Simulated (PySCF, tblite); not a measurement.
# C₅H₁₀AsB: geometry, infrared bands and NMR shifts

Wanted: the infrared bands and NMR shifts of C₅H₁₀AsB (`B[AsH]C(C=C)C=C`), by calculation.

Computed with tblite 0.8.0 and PySCF 2.14.0, with density-fitted response routines of our own, on a single molecule in the gas phase. Atoms count from 0, in the outputs and in this text.

## Step 1: The starting structure

17 atoms, charge 0, multiplicity 1; geometry from: force field or distance geometry start.

Bonds of the start (Å): B0–As1 2.06, As1–C2 1.98, C2–C3 1.51, C3–C4 1.35, C2–C5 1.51, C5–C6 1.34, B0–H7 1.18, B0–H8 1.18, As1–H9 1.58, C2–H10 1.10, C3–H11 1.09, C4–H12 1.09, C4–H13 1.08, C5–H14 1.09, C6–H15 1.10, C6–H16 1.08.

## Step 2: Relaxing the molecule with GFN2-xTB

Job settings and geometry (Å):

```
{"job": {"kind": "relax", "xc": "GFN2-xTB", "basis": "xTB"}, "charge": 0, "multiplicity": 1}
B      2.653400    -0.529200    -0.816600
As     0.806600    -1.117700    -1.502600
C     -0.157700    -0.290300     0.015200
C     -1.556400    -0.852300     0.084700
C     -2.338600    -0.643700     1.162600
C     -0.245000     1.198800    -0.221600
C      0.271900     2.078500     0.647100
H      3.362300    -1.298000    -0.276600
H      2.944300     0.613700    -0.845200
H      0.912700    -2.503700    -0.760600
H      0.372800    -0.529200     0.951900
H     -1.940600    -1.473600    -0.718500
H     -1.995600    -0.038500     1.999600
H     -3.330400    -1.069400     1.189800
H     -0.727400     1.578800    -1.116100
H      0.759300     1.744600     1.572800
H      0.201300     3.143200     0.456000
```

Run with:

```sh
OMP_NUM_THREADS=1 python probes_run.py task.json out
```

One launch serves the whole session: the jobs run in the order shown.

The program printed:

```text
step      E/eV     max force
  0    -525.00187    1.790
  1    -525.07616    1.442
  2    -525.13221    0.565
  3    -525.15750    0.224
  4    -525.16392    0.192
  5    -525.17136    0.167
  6    -525.17414    0.166
  7    -525.17668    0.165
  8    -525.17891    0.179
  9    -525.18138    0.144
 10    -525.18317    0.137
 11    -525.18523    0.112
 12    -525.18769    0.155
 13    -525.19041    0.134
 14    -525.19253    0.128
 15    -525.19402    0.124
 16    -525.19551    0.108
 17    -525.19726    0.104
 18    -525.19917    0.131
 19    -525.20129    0.169
 20    -525.20383    0.199
 21    -525.20712    0.225
 22    -525.21136    0.238
 23    -525.21612    0.216
 24    -525.22054    0.178
 25    -525.22475    0.211
 26    -525.22964    0.228
 27    -525.23461    0.273
 28    -525.23678    0.298
 29    -525.24266    0.229
 30    -525.24627    0.134
 31    -525.24996    0.132
 32    -525.25273    0.169
 33    -525.25705    0.156
 34    -525.26122    0.189
 35    -525.26505    0.151
 36    -525.26734    0.142
 37    -525.26933    0.117
 38    -525.27081    0.092
 39    -525.27245    0.065
 40    -525.27330    0.064
 41    -525.27457    0.065
 42    -525.27555    0.078
 43    -525.27669    0.084
 44    -525.27798    0.076
 45    -525.27954    0.079
 46    -525.28133    0.095
 47    -525.28330    0.104
 48    -525.28534    0.100
 49    -525.28752    0.100
 50    -525.28984    0.122
 51    -525.29218    0.121
 52    -525.29433    0.134
 53    -525.29640    0.117
 54    -525.29851    0.148
 55    -525.30159    0.163
 56    -525.30581    0.169
 57    -525.31110    0.199
 58    -525.31450    0.187
 59    -525.31912    0.132
 60    -525.32203    0.127
 61    -525.32462    0.217
 62    -525.32777    0.165
 63    -525.33286    0.144
 64    -525.33644    0.150
 65    -525.34061    0.182
 66    -525.34503    0.184
 67    -525.34891    0.244
 68    -525.35033    0.266
 69    -525.35488    0.111
 70    -525.35635    0.146
 71    -525.35759    0.083
 72    -525.35863    0.085
 73    -525.36003    0.069
 74    -525.36108    0.060
 75    -525.36175    0.081
 76    -525.36232    0.064
 77    -525.36302    0.072
 78    -525.36370    0.065
 79    -525.36430    0.092
 80    -525.36471    0.080
 81    -525.36513    0.051
 82    -525.36555    0.052
 83    -525.36599    0.054
 84    -525.36645    0.052
 85    -525.36689    0.047
 86    -525.36720    0.033
 87    -525.36737    0.034
 88    -525.36751    0.033
 89    -525.36771    0.035
 90    -525.36809    0.036
 91    -525.36853    0.046
 92    -525.36901    0.048
 93    -525.36931    0.043
 94    -525.36949    0.037
 95    -525.36962    0.030
 96    -525.36974    0.025
 97    -525.36986    0.027
 98    -525.37000    0.028
 99    -525.37015    0.032
100    -525.37031    0.032
101    -525.37044    0.030
102    -525.37057    0.028
103    -525.37070    0.029
104    -525.37083    0.024
105    -525.37093    0.023
106    -525.37100    0.019
107    -525.37106    0.018
108    -525.37114    0.023
109    -525.37123    0.026
110    -525.37132    0.025
111    -525.37140    0.031
112    -525.37149    0.025
113    -525.37158    0.021
114    -525.37164    0.020
115    -525.37167    0.015
116    -525.37171    0.012
117    -525.37174    0.013
118    -525.37178    0.014
119    -525.37182    0.012
120    -525.37186    0.014
121    -525.37191    0.017
122    -525.37196    0.019
123    -525.37204    0.023
124    -525.37214    0.025
125    -525.37225    0.021
126    -525.37234    0.019
127    -525.37242    0.021
128    -525.37249    0.023
129    -525.37256    0.020
130    -525.37262    0.016
131    -525.37265    0.013
132    -525.37268    0.011
133    -525.37271    0.015
134    -525.37275    0.019
135    -525.37280    0.019
136    -525.37285    0.022
137    -525.37288    0.016
138    -525.37293    0.017
139    -525.37299    0.020
140    -525.37305    0.019
141    -525.37309    0.017
142    -525.37312    0.016
143    -525.37315    0.016
144    -525.37318    0.017
145    -525.37322    0.017
146    -525.37326    0.012
147    -525.37327    0.010
148    -525.37328    0.007
```

The steps of the relaxation: (not every step is listed)

```
step  energy from step 0 (eV)  largest force (eV/Å)
   0                   0.0000                1.7901
   1                  -0.0743                1.4420
   2                  -0.1303                0.5653
   3                  -0.1556                0.2240
   4                  -0.1620                0.1922
   5                  -0.1695                0.1675
   6                  -0.1723                0.1655
   7                  -0.1748                0.1654
   8                  -0.1770                0.1787
  21                  -0.2052                0.2250
  34                  -0.2593                0.1887
  47                  -0.2814                0.1036
  60                  -0.3202                0.1270
  73                  -0.3582                0.0689
  86                  -0.3653                0.0333
  99                  -0.3683                0.0316
 112                  -0.3696                0.0248
 125                  -0.3704                0.0213
 138                  -0.3711                0.0171
 143                  -0.3713                0.0157
 144                  -0.3713                0.0169
 145                  -0.3713                0.0166
 146                  -0.3714                0.0123
 147                  -0.3714                0.0103
 148                  -0.3714                0.0070
```

Distances of close pairs at the start and the end, largest changes first:

```
  bond  before (Å)  after (Å)  change (Å)
As1–C2       1.979      2.063      +0.083
B0–As1       2.056      1.973      -0.083
As1–H9       1.576      1.509      -0.067
 C2–C5       1.510      1.483      -0.028
 C2–C3       1.509      1.483      -0.026
 C3–C4       1.348      1.323      -0.025
C6–H15       1.098      1.078      -0.020
 C5–C6       1.340      1.323      -0.017
```

The end geometry stands in the next job.

## Step 3: Harmonic vibrations with GFN2-xTB

Job settings and geometry (Å):

```
{"job": {"kind": "ir", "xc": "GFN2-xTB", "basis": "xTB"}, "charge": 0, "multiplicity": 1}
B      2.573697    -0.722154    -0.490833
As     0.778449    -1.086961    -1.224319
C     -0.314784     0.007106     0.140355
C     -1.687276    -0.555308     0.150782
C     -2.175250    -1.312136     1.120165
C     -0.263749     1.417349    -0.314138
C      0.461023     2.363429     0.260078
H      3.394709    -1.556360    -0.448152
H      2.876968     0.366383    -0.181022
H      0.581688    -2.401632    -0.510200
H      0.160343    -0.108574     1.117903
H     -2.295254    -0.319296    -0.715976
H     -1.593877    -1.555637     1.995540
H     -3.175270    -1.709591     1.085566
H     -0.862644     1.644813    -1.190225
H      1.053832     2.167070     1.139349
H      0.480399     3.373530    -0.112806
```

The program printed:

```text
mode    cm-1     km/mol
  1      47.3      0.55
  2      72.8      0.07
  3      99.1      0.11
  4     133.3      0.34
  5     189.8      0.84
  6     213.4      0.17
  7     230.9      0.08
  8     244.5      8.54
  9     375.5     14.15
 10     436.8      4.07
 11     492.0     16.70
 12     538.7     19.00
 13     582.3      4.57
 14     612.4      4.42
 15     691.0     29.70
 16     703.2     23.95
 17     738.2      9.79
 18     794.1     96.22
 19     875.5      5.20
 20     879.2     24.37
 21     904.7      2.38
 22     971.4      0.12
 23    1001.5     13.71
 24    1004.8     14.14
 25    1075.1      0.31
 26    1124.6     30.27
 27    1154.0     72.94
 28    1173.8      5.72
 29    1225.6      2.51
 30    1292.7      1.91
 31    1299.1      2.41
 32    1410.7      1.91
 33    1421.2      6.02
 34    1689.7     23.17
 35    1696.7     11.47
 36    1858.8    685.23
 37    2613.6    125.38
 38    2645.0    119.13
 39    2927.6     25.64
 40    3015.4     14.48
 41    3023.8     57.00
 42    3088.8     19.72
 43    3090.7     24.36
 44    3119.6     42.47
 45    3121.4     54.42
```

The strongest bands and the atoms that carry them (share of the mass-weighted mode):

```
cm⁻¹  km/mol                               atoms
 794    96.2  H9 36 %, H8 25 %, B0 20 %, H7 17 %
1154    72.9           H8 45 %, H7 43 %, B0 11 %
1859   685.2                             H9 99 %
2614   125.4                    H8 52 %, H7 44 %
2645   119.1           H7 48 %, H8 41 %, B0 11 %
3024    57.0                            H11 82 %
3120    42.5                  H16 64 %, H15 17 %
3121    54.4                  H13 68 %, H12 13 %
```

## Step 4: NMR shieldings: PBE0/pcSseg-1

Settings changed since step 3:

```diff
@@ -1,2 +1,2 @@
-{"job": {"kind": "ir", "xc": "GFN2-xTB", "basis": "xTB"}, "charge": 0, "multiplicity": 1}
+{"job": {"kind": "nmr", "xc": "PBE0", "basis": "pcSseg-1"}, "charge": 0, "multiplicity": 1}
 B      2.573697    -0.722154    -0.490833
```

Level: GIAO PBE0/pcSseg-1 NMR shielding, non-relativistic, gas phase.

The program printed:

```text
coarse grid: 63136 points
cycle   1  E = -2456.3220785256  dE = -2.095e-01  |g| = 7.591e-01  |ddm| = 3.760e+00
cycle   2  E = -2456.3196844206  dE =  2.394e-03  |g| = 6.201e-01  |ddm| = 7.649e-01
cycle   3  E = -2456.3696000879  dE = -4.992e-02  |g| = 1.266e-01  |ddm| = 5.599e-01
cycle   4  E = -2456.3727360120  dE = -3.136e-03  |g| = 4.822e-02  |ddm| = 1.940e-01
cycle   5  E = -2456.3733519438  dE = -6.159e-04  |g| = 1.369e-02  |ddm| = 5.603e-02
cycle   6  E = -2456.3734024416  dE = -5.050e-05  |g| = 3.459e-03  |ddm| = 1.724e-02
cycle   7  E = -2456.3734052685  dE = -2.827e-06  |g| = 9.226e-04  |ddm| = 3.528e-03
final grid: 134048 points
cycle   8  E = -2456.3735073347  dE =  3.688e-09  |g| = 1.090e-03  |ddm| = 3.341e-03
cycle   9  E = -2456.3735070722  dE =  2.625e-07  |g| = 1.495e-03  |ddm| = 2.686e-03
cycle  10  E = -2456.3735076225  dE = -5.503e-07  |g| = 2.852e-04  |ddm| = 1.587e-03
cycle  11  E = -2456.3735076437  dE = -2.123e-08  |g| = 3.224e-05  |ddm| = 2.660e-04
cycle  12  E = -2456.3735076439  dE = -1.610e-10  |g| = 4.745e-06  |ddm| = 2.952e-05
converged SCF energy = -2456.3735076439

GIAO shielding tensors (ppm)
atom      isotropic    diamagn.    paramagn.     s11        s22        s33       span
  0 B       -6.225     193.848    -200.074   -131.270    -28.916    141.510    272.781
  1 As    1422.538    2878.358   -1455.820   1242.376   1323.706   1701.533    459.157
  2 C      133.899     246.210    -112.311    106.651    132.338    162.707     56.056
  3 C       38.532     255.983    -217.451    -82.341     48.807    149.131    231.472
  4 C       67.707     253.376    -185.670    -41.592     84.858    159.854    201.446
  5 C       41.183     256.924    -215.741    -75.151     51.784    146.917    222.068
  6 C       64.657     254.057    -189.400    -44.443     79.874    158.539    202.982
  7 H       21.463      29.602      -8.139      9.978     26.695     27.717     17.739
  8 H       21.862      30.460      -8.598      9.357     26.852     29.377     20.020
  9 H       27.533      30.860      -3.327     20.188     24.881     37.530     17.341
 10 H       27.636      34.961      -7.325     24.972     25.795     32.142      7.170
 11 H       25.328      31.571      -6.243     22.356     24.997     28.630      6.274
 12 H       26.471      32.060      -5.589     22.684     25.478     31.252      8.568
 13 H       26.527      28.470      -1.944     23.596     25.247     30.737      7.140
 14 H       25.339      32.112      -6.773     22.879     24.388     28.749      5.871
 15 H       26.198      32.392      -6.194     22.367     25.331     30.895      8.528
 16 H       26.190      29.044      -2.853     23.366     24.881     30.323      6.957
```

Run time: 60 s. Hardware: 1 thread of Arm Neoverse N1, shared host; peak memory 0.79 GiB.

The references, computed at this level on geometries of the same kind, shield at (ppm): 1H TMS 31.72, 13C TMS 186.9, 11B BF3·OEt2 100.1, 75As AsH3 1989. Their shielding less the atom's gives the shift. The references are single molecules in the gas phase. Shifts against hydride references such as AlH4− lie on their own scale. Atoms listed in one row are averaged.

```
   atoms                                 environment  σ (ppm)  δ (ppm)
  C3, C5                                   alkene CH     39.9    147.1
  C4, C6                        terminal =CH2 carbon     66.2    120.7
      C2                 allylic sp3 CH bonded to As    133.9     53.0
  H7, H8            hydrogen on a boron bonded to As    21.66    10.05
H11, H14                    hydrogen on an alkene CH    25.33     6.38
H12, H15          hydrogen on a terminal =CH2 carbon    26.33     5.38
H13, H16          hydrogen on a terminal =CH2 carbon    26.36     5.36
      H9       hydrogen on an arsenic bonded to C, B    27.53     4.18
     H10  hydrogen on an allylic sp3 CH bonded to As    27.64     4.08
      B0                     boron bonded to As, 2 H     -6.2    106.3
     As1                   arsenic bonded to C, B, H     1423      566
```

The run also stored atomic charges by several schemes (e):

```
 atoms  Mulliken    IAO  Hirshfeld  ESP fit
    B0      0.05  -0.19       0.07     0.31
   As1     -0.06   0.27       0.11    -0.19
    C2     -0.41  -0.23      -0.06    -0.03
C3, C5     -0.12  -0.13      -0.05    -0.14
C4, C6     -0.13  -0.32      -0.10    -0.40
```

Mayer bond orders: B0–As1 1.14, As1–C2 0.92, C2–C3 0.98, C3–C4 1.97, C2–C5 0.96, C5–C6 1.97.

## Step 5: What came out

```
                                                               quantity                                    value
                              strongest single infrared mode (GFN2-xTB)                    1859 cm⁻¹, 685 km/mol
                                           zero-point energy (GFN2-xTB)                            79.9 kcal/mol
13C shifts against TMS (PBE0/pcSseg-1, means over atoms taken as alike)                   147.1, 120.7, 53.0 ppm
 1H shifts against TMS (PBE0/pcSseg-1, means over atoms taken as alike)  10.05, 6.38, 5.38, 5.36, 4.18, 4.08 ppm
                            11B shifts against BF3·OEt2 (PBE0/pcSseg-1)                                106.3 ppm
                               75As shifts against AsH3 (PBE0/pcSseg-1)                                  566 ppm
```

In words: Relaxing lowered the energy by 0.371 eV in 148 steps; the close pair that moved most is As1–C2, from 1.979 to 2.063 Å. All 45 modes are real, so the xTB geometry is a minimum. The strongest single mode, at 1859 cm⁻¹, moves mainly H9. Unscaled tight-binding wavenumbers are off by several per cent, some by more. Its intensities can rank the bands wrongly. C3, C5 (mean) (alkene CH) lies farthest downfield among carbon, at 147.1 ppm; the olefinic region. At PBE0/pcSseg-1: Shielding is most anisotropic at As1 (span 459 ppm, paramagnetic term -1456 ppm). Spin-orbit coupling is left out, which matters for shieldings and couplings at and beside the heavy atoms.
